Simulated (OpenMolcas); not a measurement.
# B: a chain of runs

Wanted: a series of 9 runs (ROHF/6-31G*, CASSCF(3,4)/6-31G*, CASPT2(3,4)/6-31G*, CASPT2[IPEA 0](3,4)/6-31G*, SC-NEVPT2(3,4)/6-31G*, PC-NEVPT2(3,4)/6-31G*, MC-PDFT[tPBE](3,4)/6-31G*, MC-PDFT[ftPBE](3,4)/6-31G*, and more) of B. 

The calculation is run with OpenMolcas 26.06.

88 further runs of the same task are left out: 88 set aside as unsound or not needed.

**1. A single-point energy at ROHF/6-31G(d) (spherical functions) (run 1)**

File step1.inp:

```
* B Hartree-Fock

&GATEWAY
  BasLib = $CurrDir
  Coord
  1
  angstrom
  B        0.000000       0.000000       0.000000
  Basis = 6-31Gs
  Group = NoSym

&SEWARD

&SCF
  UHF
  Spin = 2
  PrOrbitals = 1 1

&RASSCF
  FileOrb = $Project.UnaOrb
  Spin = 2
  Nactel = 1 0 0
  Inactive = 2
  Ras2 = 1
  OutOrbitals = Canonical
  OrbListing = Few
```

The basis set 6-31G* is read from a file made from the Basis Set Exchange's data (not shown).

Started as:

```bash
$ export MOLCAS_MEM=1860
$ pymolcas step1.inp > step1.log
```

The program printed:

```text
--- Start Module: gateway ---
[...]
--- Stop Module: gateway /rc=_RC_ALL_IS_WELL_ ---
[...]
      Basis functions           14
[...]
--- Start Module: scf ---
[...]
       Convergence after   7 Iterations
[...]
::    Total SCF energy                                -24.5219719297
[...]
      Total spin, S                                     0.5018903055
[...]
--- Stop Module: scf /rc=_RC_ALL_IS_WELL_ ---
[...]
--- Start Module: rasscf ---
[...]
      Number of active orbitals                  1
[...]
      Spin quantum number                      0.5
[...]
      Active orbitals                            1
[...]
      Number of CSFs                             1
[...]
      Number of root(s) required                 1
[...]
      Convergence after  7 iterations
[...]
      printout of CI-coefficients larger than  0.05 for root  1
      energy=     -24.519364
      conf/sym  1     Coeff  Weight
             1  u   1.00000 1.00000
      Natural orbitals and occupation numbers for root  1
      sym 1:   1.000000
      ************************************************************************************************************************
      *                                                    Final results                                                     *
[...]
::    RASSCF root number  1 Total energy:    -24.51936373
[...]
      Total electronic charge=    5.000000
      Total            charge=   -0.000000
[...]
      Dipole Moment (debye):
      Origin of the operator (angstrom)=    0.0000    0.0000    0.0000
                   X= -1.1198E-17               Y=  1.1900E-16               Z= -1.6864E-16           Total=  2.0670E-16
      Quadrupole Moment (debye*angstrom):
[...]
--- Stop Module: rasscf /rc=_RC_ALL_IS_WELL_ ---
[...]
```

It took 6.6 s on 1 thread of AMD EPYC 7R43 (Zen 3), shared host; peak memory 0.37 GiB.

**2. The B atom: a single-point energy at CASSCF(3,4)/6-31G(d) (spherical functions) (run 2)**

File step2.inp:

```
&GATEWAY
 BasLib
 $CurrDir
 Coord
 1
 angstrom
 B        0.000000       0.000000       0.000000
 Basis
 6-31Gs
 Group
 NoSym

&SEWARD

&RASSCF
 FileOrb
 $CurrDir/step1.RasOrb
 Spin
 2
 Nactel
 3 0 0
 Inactive
 1
 Ras2
 4
 OrbListing
 Few
 OrbAppear
 Compact
```

The basis set 6-31G* is read from a file made from the Basis Set Exchange's data (not shown).

Run the same way, it converges to -24.55394 Eh (log not shown).

Runs 3 to 4 aren't shown in full; the table further down has their settings and results.

**3. The B atom: the energy at SC-NEVPT2(3,4)/6-31G(d) (spherical functions) (run 5)**

File step5.inp:

```
&GATEWAY
  BasLib=$CurrDir
  Coord
  1
  angstrom
  B        0.000000       0.000000       0.000000
  Basis=6-31Gs
  Group=NoSym

&SEWARD

&RASSCF
  FileOrb=$CurrDir/step2.RasOrb
  Spin=2
  Nactel=3 0 0
  Inactive=1
  Ras2=4
  OrbListing=Few
  OrbAppear=Compact

&CASPT2
  SC-NEVPT2
  Frozen=1
```

The basis set 6-31G* is read from a file made from the Basis Set Exchange's data (not shown).

Run the same way, it converges to -24.57316 Eh (log not shown).

Runs 6 to 8 aren't shown in full; the table further down has their settings and results.

**4. The B atom: the energy at MRCI(3,4)/6-31G(d) (spherical functions) (run 9)**

File step9.inp:

```
&GATEWAY
 BasLib
 $CurrDir
 Coord
 1
 angstrom
 B        0.000000       0.000000       0.000000
 Basis
 6-31Gs
 Group
 NoSym

&SEWARD

&RASSCF
 FileOrb
 $CurrDir/step2.RasOrb
 Spin
 2
 Nactel
 3 0 0
 Inactive
 1
 Ras2
 4
 OrbListing
 Few
 OrbAppear
 Compact

&MOTRA
 LumOrb
 Frozen
 1

&GUGA
 Electrons
 3
 Spin
 2
 Inactive
 0
 Active
 4
 CIAll
 1

&MRCI
 SDCI
```

The basis set 6-31G* is read from a file made from the Basis Set Exchange's data (not shown).

Started as:

```bash
$ export MOLCAS_MEM=1860
$ pymolcas step9.inp > step9.log
```

The program printed:

```text
--- Start Module: gateway ---
[...]
--- Stop Module: gateway /rc=_RC_ALL_IS_WELL_ ---
[...]
      Basis functions           14
[...]
      Number of active orbitals                  4
[...]
      Spin quantum number                      0.5
[...]
      Active orbitals                            4
[...]
      Number of CSFs                            20
[...]
      Number of root(s) required                 1
[...]
      Convergence after  4 iterations
[...]
      printout of CI-coefficients larger than  0.05 for root  1
      energy=     -24.553942
      conf/sym  1111     Coeff  Weight
             1  2u00  -0.97178 0.94436
            15  0u20  -0.16680 0.02782
            18  0u02  -0.16680 0.02782
      Natural orbitals and occupation numbers for root  1
      sym 1:   1.888712   1.000000   0.055644   0.055644
      ************************************************************************************************************************
      *                                                    Final results                                                     *
[...]
::    RASSCF root number  1 Total energy:    -24.55394238
[...]
      Dipole Moment (debye):
      Origin of the operator (angstrom)=    0.0000    0.0000    0.0000
                   X= -2.7053E-15               Y= -1.1762E-14               Z= -3.2424E-14           Total=  3.4597E-14
      Quadrupole Moment (debye*angstrom):
[...]
      *** WARNING: Default frozen orbitals is overwritten by user input.
      *** Default values:   1
[...]
--- Start Module: guga ---
[...]
--- Stop Module: guga /rc=_RC_ALL_IS_WELL_ ---
--- Start Module: mrci ---
[...]
       (But an ACPF correction will be computed)
       USE THE DEFAULT ACPF G-VALUE GFAC=  0.66666666666666663
[...]
                      CI ENERGY:   -24.57951065
[...]
                ACPF CORRECTION:    -0.00012644
[...]
      Total electronic charge=    5.000000
      Total            charge=   -0.000000
[...]
     ACPF CORRECTION:     -0.00012644
[...]
  CI State   1     Total energy:    -24.57951065     QDav:     -0.00038310     QACPF:     -0.00012644
[...]
--- Stop Module: mrci /rc=_RC_ALL_IS_WELL_ ---
[...]
```

It took 5.4 s on 1 thread of AMD EPYC 7R43 (Zen 3), shared host; peak memory 0.37 GiB.

**5. All runs side by side**

```tsv
run	level	active rule	inactive	energy (Eh)	dipole moment (D) of the reference	wall time
1	ROHF/6-31G* (spherical functions)	–	–	-24.519364	0.00	6.6 s
2	CASSCF(3,4)/6-31G* (spherical functions)	full valence	1	-24.553942	0.00	4.8 s
3	CASPT2(3,4)/6-31G* (spherical functions)	full valence	1	-24.573151	0.00	5.1 s
4	CASPT2[IPEA 0](3,4)/6-31G* (spherical functions)	full valence	1	-24.575345	0.00	4.2 s
5	SC-NEVPT2(3,4)/6-31G* (spherical functions)	full valence	1	-24.573157	0.00	3.6 s
6	PC-NEVPT2(3,4)/6-31G* (spherical functions)	full valence	1	-24.573186	0.00	4.2 s
7	MC-PDFT[tPBE](3,4)/6-31G* (spherical functions)	full valence	1	-24.603557	0.00	6 s
8	MC-PDFT[ftPBE](3,4)/6-31G* (spherical functions)	full valence	1	-24.613388	0.00	5.4 s
9	MRCI(3,4)/6-31G* (spherical functions)	full valence	1	-24.579511	0.00	5.4 s
```

**6. Results**

| quantity | value |
| --- | --- |
| B atom, run 9: total energy | -24.57951 Eh |
| B atom, run 9: dipole moment (CASSCF density) | 0.00 D |

Below the ROHF energy at the same shape and in the same basis (6-31G*): CASSCF(3,4) -34.6 mEh; CASPT2(3,4) -53.8 mEh; CASPT2[IPEA 0](3,4) -56.0 mEh; SC-NEVPT2(3,4) -53.8 mEh; PC-NEVPT2(3,4) -53.8 mEh; MRCI(3,4) -60.1 mEh. Active-space methods hold only the correlation inside their space unless a perturbation or CI step follows. All runs together took 45 s, the longest 6.6 s.
